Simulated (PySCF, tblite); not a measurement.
# C5H9GeN+ (doublet): geometry, infrared bands and EPR parameters

Wanted: the infrared bands and EPR parameters of C5H9GeN+ (doublet) (`C#C[C@@]1(C)[CH2][GeH2][NH+]1`), by calculation.

Programs: tblite 0.8.0 and PySCF 2.14.0, with density-fitted response routines of our own. Each step states its level of theory. These are calculated values for one molecule in the gas phase, unless marked as measured. Atoms are numbered from 0 throughout.

### 1 The molecule as given

16 atoms, charge 1, multiplicity 2; geometry from: force field or distance geometry start.

Bonds of the start (Å): C0–C1 1.20, C1–C2 1.48, C2–C3 1.51, C2–C4 1.50, C4–Ge5 1.93, Ge5–N6 1.84, N6–C2 1.44, C0–H7 1.09, C3–H8 1.09, C3–H9 1.14, C3–H10 1.12, C4–H11 1.12, C4–H12 1.10, Ge5–H13 1.53, Ge5–H14 1.52, N6–H15 1.06.

### 2 Relaxing the molecule with GFN2-xTB

The job: settings as JSON, then the geometry in Å.

```
{"job": {"kind": "relax", "xc": "GFN2-xTB", "basis": "xTB"}, "charge": 1, "multiplicity": 2}
C     -1.528700     2.331800     0.248600
C     -1.023800     1.248400     0.135000
C     -0.371100    -0.070500     0.002100
C     -1.350600    -1.164000    -0.355600
C      0.797900    -0.089400    -0.941500
Ge     2.073000    -0.253600     0.498200
N      0.368700    -0.426400     1.179300
H     -2.002900     3.302400     0.357300
H     -2.353200    -0.984000     0.031900
H     -0.937400    -2.134700     0.071400
H     -1.336900    -1.265600    -1.470800
H      0.840700    -1.016500    -1.566700
H      0.950400     0.842600    -1.511200
H      2.798500     1.065800     0.757900
H      2.916500    -1.517900     0.508400
H      0.151100     0.140500     2.044200
```

The run is started by

```bash
OMP_NUM_THREADS=1 python probes_run.py task.json out
```

One launch serves the whole session: the jobs run in the order shown.

What it wrote:

```text
step      E/eV     max force
  0    -531.76152    2.690
  1    -531.97802    2.790
  2    -531.97478    3.961
  3    -532.08289    0.630
  4    -532.12532    0.632
  5    -532.25084    1.715
  6    -532.29113    1.119
  7    -532.33114    0.370
  8    -532.34131    0.408
  9    -532.37604    0.359
 10    -532.38983    0.347
 11    -532.40929    0.244
 12    -532.41707    0.244
 13    -532.42443    0.212
 14    -532.43076    0.217
 15    -532.43869    0.250
 16    -532.44727    0.256
 17    -532.45565    0.233
 18    -532.46242    0.247
 19    -532.46815    0.226
 20    -532.47342    0.204
 21    -532.47834    0.160
 22    -532.48246    0.169
 23    -532.48649    0.204
 24    -532.49063    0.212
 25    -532.49578    0.197
 26    -532.50055    0.224
 27    -532.50490    0.172
 28    -532.50791    0.144
 29    -532.51061    0.157
 30    -532.51304    0.138
 31    -532.51587    0.147
 32    -532.51818    0.128
 33    -532.52018    0.130
 34    -532.52212    0.131
 35    -532.52430    0.118
 36    -532.52629    0.111
 37    -532.52809    0.123
 38    -532.52987    0.163
 39    -532.53231    0.186
 40    -532.53513    0.155
 41    -532.53748    0.112
 42    -532.53856    0.069
 43    -532.53926    0.060
 44    -532.53999    0.070
 45    -532.54104    0.080
 46    -532.54165    0.060
 47    -532.54202    0.039
 48    -532.54225    0.035
 49    -532.54251    0.037
 50    -532.54282    0.039
 51    -532.54314    0.043
 52    -532.54342    0.034
 53    -532.54364    0.030
 54    -532.54387    0.038
 55    -532.54414    0.044
 56    -532.54441    0.046
 57    -532.54462    0.031
 58    -532.54477    0.027
 59    -532.54493    0.030
 60    -532.54514    0.048
 61    -532.54538    0.050
 62    -532.54558    0.036
 63    -532.54573    0.030
 64    -532.54589    0.033
 65    -532.54611    0.044
 66    -532.54638    0.045
 67    -532.54668    0.048
 68    -532.54696    0.045
 69    -532.54727    0.050
 70    -532.54768    0.073
 71    -532.54819    0.078
 72    -532.54871    0.057
 73    -532.54914    0.066
 74    -532.54952    0.058
 75    -532.55002    0.072
 76    -532.55084    0.105
 77    -532.55158    0.096
 78    -532.55222    0.061
 79    -532.55280    0.066
 80    -532.55351    0.078
 81    -532.55504    0.105
 82    -532.55624    0.097
 83    -532.55714    0.072
 84    -532.55789    0.074
 85    -532.55872    0.105
 86    -532.55942    0.124
 87    -532.56047    0.090
 88    -532.56128    0.060
 89    -532.56177    0.091
 90    -532.56218    0.061
 91    -532.56323    0.071
 92    -532.56400    0.091
 93    -532.56472    0.097
 94    -532.56522    0.066
 95    -532.56569    0.061
 96    -532.56619    0.057
 97    -532.56659    0.046
 98    -532.56681    0.040
 99    -532.56693    0.033
100    -532.56708    0.028
101    -532.56729    0.036
102    -532.56751    0.044
103    -532.56766    0.024
104    -532.56773    0.046
105    -532.56780    0.045
106    -532.56790    0.027
107    -532.56811    0.025
108    -532.56828    0.035
109    -532.56846    0.041
110    -532.56864    0.035
111    -532.56877    0.019
112    -532.56883    0.016
113    -532.56886    0.016
114    -532.56890    0.015
115    -532.56894    0.013
116    -532.56897    0.009
```

Along the way: (not every step is listed) (the energy doesn't fall at every step)

| step | energy from step 0 (eV) | largest force (eV/Å) |
| --- | --- | --- |
| 0 | 0.0000 | 2.6902 |
| 1 | -0.2165 | 2.7904 |
| 2 | -0.2133 | 3.9609 |
| 3 | -0.3214 | 0.6305 |
| 4 | -0.3638 | 0.6315 |
| 5 | -0.4893 | 1.7147 |
| 6 | -0.5296 | 1.1188 |
| 7 | -0.5696 | 0.3704 |
| 8 | -0.5798 | 0.4084 |
| 18 | -0.7009 | 0.2472 |
| 28 | -0.7464 | 0.1437 |
| 38 | -0.7683 | 0.1628 |
| 48 | -0.7807 | 0.0351 |
| 58 | -0.7832 | 0.0275 |
| 68 | -0.7854 | 0.0445 |
| 78 | -0.7907 | 0.0614 |
| 88 | -0.7998 | 0.0601 |
| 98 | -0.8053 | 0.0398 |
| 108 | -0.8068 | 0.0354 |
| 111 | -0.8072 | 0.0190 |
| 112 | -0.8073 | 0.0163 |
| 113 | -0.8073 | 0.0161 |
| 114 | -0.8074 | 0.0149 |
| 115 | -0.8074 | 0.0126 |
| 116 | -0.8075 | 0.0088 |

Distances of close pairs at the start and the end, largest changes first:

| bond | before (Å) | after (Å) | change (Å) |
| --- | --- | --- | --- |
| C4–Ge5 | 1.930 | 2.000 | +0.070 |
| C2–C3 | 1.511 | 1.568 | +0.057 |
| C3–H9 | 1.138 | 1.089 | -0.050 |
| C2–C4 | 1.502 | 1.550 | +0.047 |
| Ge5–N6 | 1.843 | 1.889 | +0.046 |
| N6–H15 | 1.057 | 1.013 | -0.044 |
| C1–C2 | 1.478 | 1.443 | -0.034 |
| C3–H10 | 1.120 | 1.086 | -0.033 |

The next job starts from the end point, and lists it.

### 3 Infrared spectrum with GFN2-xTB

The job: settings as JSON, then the geometry in Å.

```
{"job": {"kind": "ir", "xc": "GFN2-xTB", "basis": "xTB"}, "charge": 1, "multiplicity": 2}
C     -1.880919     2.201902    -0.027053
C     -1.148145     1.248926    -0.013185
C     -0.254988     0.115722     0.010210
C     -1.161128    -1.148031    -0.193952
C      0.886552     0.093991    -1.037346
Ge     2.141999    -0.502354     0.400531
N      0.496602    -0.033729     1.201719
H     -2.487250     3.061480    -0.073011
H     -1.880366    -1.217621     0.618127
H     -0.525752    -2.031798    -0.203678
H     -1.686196    -1.047199    -1.139783
H      0.695699    -0.538359    -1.900063
H      1.113816     1.106147    -1.372903
H      3.213465     0.377692     0.981480
H      2.355571    -1.973330     0.658111
H      0.113439     0.295508     2.079384
```

What it wrote:

```text
mode    cm-1     km/mol
  1      70.1      0.45
  2     142.9      0.67
  3     151.4      4.13
  4     252.5      5.74
  5     260.9     21.97
  6     283.2     11.82
  7     327.8      3.53
  8     375.1     31.27
  9     408.2     27.88
 10     440.5      6.87
 11     470.4      7.67
 12     523.0     56.42
 13     544.3     54.98
 14     575.7     16.99
 15     632.1      5.21
 16     669.6     37.63
 17     677.7     26.17
 18     718.3     30.20
 19     739.7     50.39
 20     802.6      6.84
 21     908.8     16.76
 22     950.6      0.57
 23     961.3      5.25
 24    1036.4     34.49
 25    1060.7     20.03
 26    1096.4      6.54
 27    1145.5      2.52
 28    1240.7     21.74
 29    1350.8      7.26
 30    1379.8      6.07
 31    1431.0     11.32
 32    1441.6      8.14
 33    1914.3     31.19
 34    1982.4    161.69
 35    2205.9    303.39
 36    2977.3      3.85
 37    3015.5      1.45
 38    3019.6      0.30
 39    3049.7      1.75
 40    3054.8      0.67
 41    3351.6     80.29
 42    3381.8     23.96
```

The strongest bands and the atoms that carry them (share of the mass-weighted mode):

| cm⁻¹ | km/mol | atoms |
| --- | --- | --- |
| 523 | 56.4 | H13 31 %, N6 24 %, C1 12 % |
| 544 | 55.0 | H13 21 %, H14 20 %, N6 17 % |
| 670 | 37.6 | H7 81 %, C0 13 % |
| 740 | 50.4 | H13 46 %, H14 45 % |
| 1036 | 34.5 | H12 41 %, C2 26 % |
| 1982 | 161.7 | H13 78 %, H14 21 % |
| 2206 | 303.4 | C1 58 %, C0 32 % |
| 3352 | 80.3 | H7 86 %, C0 13 % |

### 4 EPR parameters: B3LYP/def2-TZVP-core+pcH-1

Settings changed since step 3:

```diff
@@ -1,2 +1,2 @@
-{"job": {"kind": "ir", "xc": "GFN2-xTB", "basis": "xTB"}, "charge": 1, "multiplicity": 2}
+{"job": {"kind": "epr", "basis": "pcH-1"}, "charge": 1, "multiplicity": 2}
 C     -1.880919     2.201902    -0.027053
```

Method: UKS B3LYP, def2-TZVP-core on Ge, pcH-1 on C H N, non-relativistic, mean-field spin-orbit, GIAO.

What it wrote:

```text
UKS, coarse grid
  cycle   1  E = -2327.26292675  |g| = 1.37e+00
  cycle   2  E = -2326.91306469  |g| = 1.17e+00
  cycle   3  E = -2327.10729699  |g| = 7.62e-01
  cycle   4  E = -2327.36991799  |g| = 2.46e-01
  cycle   5  E = -2327.38359688  |g| = 1.26e-01
  cycle   6  E = -2327.39035940  |g| = 6.42e-02
  cycle   7  E = -2327.39214406  |g| = 1.28e-02
  cycle   8  E = -2327.39227012  |g| = 8.89e-03
  cycle   9  E = -2327.39231950  |g| = 3.63e-03
  cycle  10  E = -2327.39233395  |g| = 1.31e-03
  cycle  11  E = -2327.39233701  |g| = 5.68e-04
UKS, final grid
  cycle   1  E = -2327.39236549  |g| = 5.35e-04
  cycle   2  E = -2327.39236512  |g| = 1.08e-03
  cycle   3  E = -2327.39236568  |g| = 1.84e-04
  cycle   4  E = -2327.39236570  |g| = 6.17e-05
  cycle   5  E = -2327.39236571  |g| = 5.43e-05
  cycle   6  E = -2327.39236572  |g| = 1.47e-05
E = -2327.39236572 Eh   <S^2> = 0.7550 (exact 0.7500)
g shifts (ppm)      1          2          3
  rmc          -219       -219       -219
  gc             10         39         34
  oz_so        -509       1538       4032
  total        -719       1357       3847
hyperfine (MHz)  atom isotope    a_iso     a_fc   dipolar eigenvalues
    0   13C       5.10       5.09     -5.62     -2.20      7.82
    1   13C      36.90      36.87     -5.30     -2.91      8.21
    2   13C     -28.58     -28.63     -7.67     -2.00      9.68
    3   13C      65.58      65.60    -13.14    -12.99     26.13
    4   13C      25.60      25.57     -4.04     -3.66      7.70
    5  73Ge      12.99      13.24     -0.88     -0.84      1.73
    6   14N      34.94      34.83    -38.02    -37.28     75.30
    7    1H      -1.99      -2.00     -2.39     -0.85      3.24
    8    1H      -8.09      -8.09     -7.42     -1.94      9.36
    9    1H      -7.98      -7.98     -7.89     -1.33      9.22
   10    1H      33.40      33.39     -6.43     -2.29      8.72
   11    1H      -1.21      -1.22     -3.21     -1.58      4.80
   12    1H       2.72       2.72     -3.31     -1.94      5.25
   13    1H      67.25      67.25     -2.59     -2.27      4.86
   14    1H      71.25      71.25     -2.66     -2.47      5.13
   15    1H     -54.32     -54.41    -43.71     -9.87     53.58
```

It took 3.6 min on 1 thread of Arm Neoverse V2, shared host; peak memory 1.3 GiB.

Principal g values 2.00160, 2.00368, 2.00617; g(iso) = 2.00381, against 2.00232 for a free electron.

Mean a(iso) over the nuclei that a row names, and the largest dipolar term of the row (other rows stand at the frozen geometry):

| nuclei | isotope | a(iso) (MHz) | a(iso) (G, at g = 2.0023) | largest dipolar term (MHz) |
| --- | --- | --- | --- | --- |
| H14 | 1H | 71.2 | 25.4 | 5.1 |
| H13 | 1H | 67.2 | 24.0 | 4.9 |
| C3 | 13C | 65.6 | 23.4 | 26.1 |
| H15 | 1H | -54.3 | -19.4 | 53.6 |
| C1 | 13C | 36.9 | 13.2 | 8.2 |
| N6 | 14N | 34.9 | 12.5 | 75.3 |
| C2 | 13C | -28.6 | -10.2 | 9.7 |
| C4 | 13C | 25.6 | 9.1 | 7.7 |
| Ge5 | 73Ge | 13.0 | 4.6 | 1.7 |
| H8, H9, H10 | 1H | 5.8 | 2.1 | 9.4 |
| C0 | 13C | 5.1 | 1.8 | 7.8 |
| H12 | 1H | 2.7 | 1.0 | 5.3 |
| H7 | 1H | -2.0 | -0.7 | 3.2 |
| H11 | 1H | -1.2 | -0.4 | 4.8 |

Mulliken spin populations:

C0 0.03; C1 0.03; C2 -0.04; C3 0.11; C4 0.03; Ge5 -0.04; N6 0.82; H7 0.00; H8 0.00; H9 0.00; H10 0.01; H11 0.00; H12 0.00; H13 0.03; H14 0.03; H15 -0.03

In first order the couplings over 0.8 MHz of 1H, 14N give 768 distinct lines over 102.0 G, if the averaged nuclei exchange fast; the same motion can average rows kept apart here too.

The fields below are evaluated on a grid from the run's orbitals.

ELF in a plane through or near 9 of the atoms.

Ten even steps from '0' (0.00) to '9' (1.00):
```
0000000000000000000000000000
0000000000000000000000000000
0000000110000000000000000000
0000015997100000000000000000
0000069999400000122112310000
0000199999500000355579993000
0000179998410001577699997000
0000015523121114678449995000
0000013256321348576348861000
0000157436212518726865310000
0001799972101435656654100000
0001899994100497201221000000
0000699992002544410000000000
0000048840089922641000000000
0000001100499964631000000000
0000000000399931100000000000
0000000000056400000000000000
0000000000000000000000000000
0000000000000000000000000000
0000000000000000000000000000
```
The map spans 12.5 Å across and 9.3 Å up, centred on the molecule. Atoms in the plane (x, y in Å): C0 (2.7, 1.1), C1 (1.6, 0.6), C2 (0.3, 0.0), C3 (0.5, -1.6), Ge5 (-2.2, 0.6), H7 (3.6, 1.5), H9 (-0.5, -2.0), H13 (-2.7, 2.0), H14 (-3.1, -0.5).

On the surface of density 0.002 e/bohr³ the electrostatic potential runs from 3.08 V near C0 to 6.32 V near H15.

The spin density lies nearest to N6 60 %; C3 8 %.

### 5 Results

| quantity | value |
| --- | --- |
| strongest single infrared mode (GFN2-xTB) | 2206 cm⁻¹, 303 km/mol |
| zero-point energy (GFN2-xTB) | 72.9 kcal/mol |
| g(iso) (B3LYP) | 2.00381 |
| ⟨S²⟩ | 0.755 (exact 0.75) |
| largest a(iso) (averaged by class) | 1H on H14, 71.2 MHz |

What this shows: Over 116 steps the energy fell by 0.807 eV; of the close pairs, C4–Ge5 changed most, 1.930 to 2.000 Å. All 42 modes are real, so the xTB geometry is a minimum. The strongest single mode, at 2206 cm⁻¹, moves mainly C1 and C0. GFN2-xTB is a fitted tight-binding method: band positions and strengths are rough. Its intensities can rank the bands wrongly. Most of the unpaired spin sits on N6 (0.82 e). The isotropic g lies 1.5 ppt above the free-electron value. The hyperfine terms hold no scalar relativity, which the heavier nuclei need. The conformer search found further structures of the same energy, which may be mirror or relabelled copies of this one.
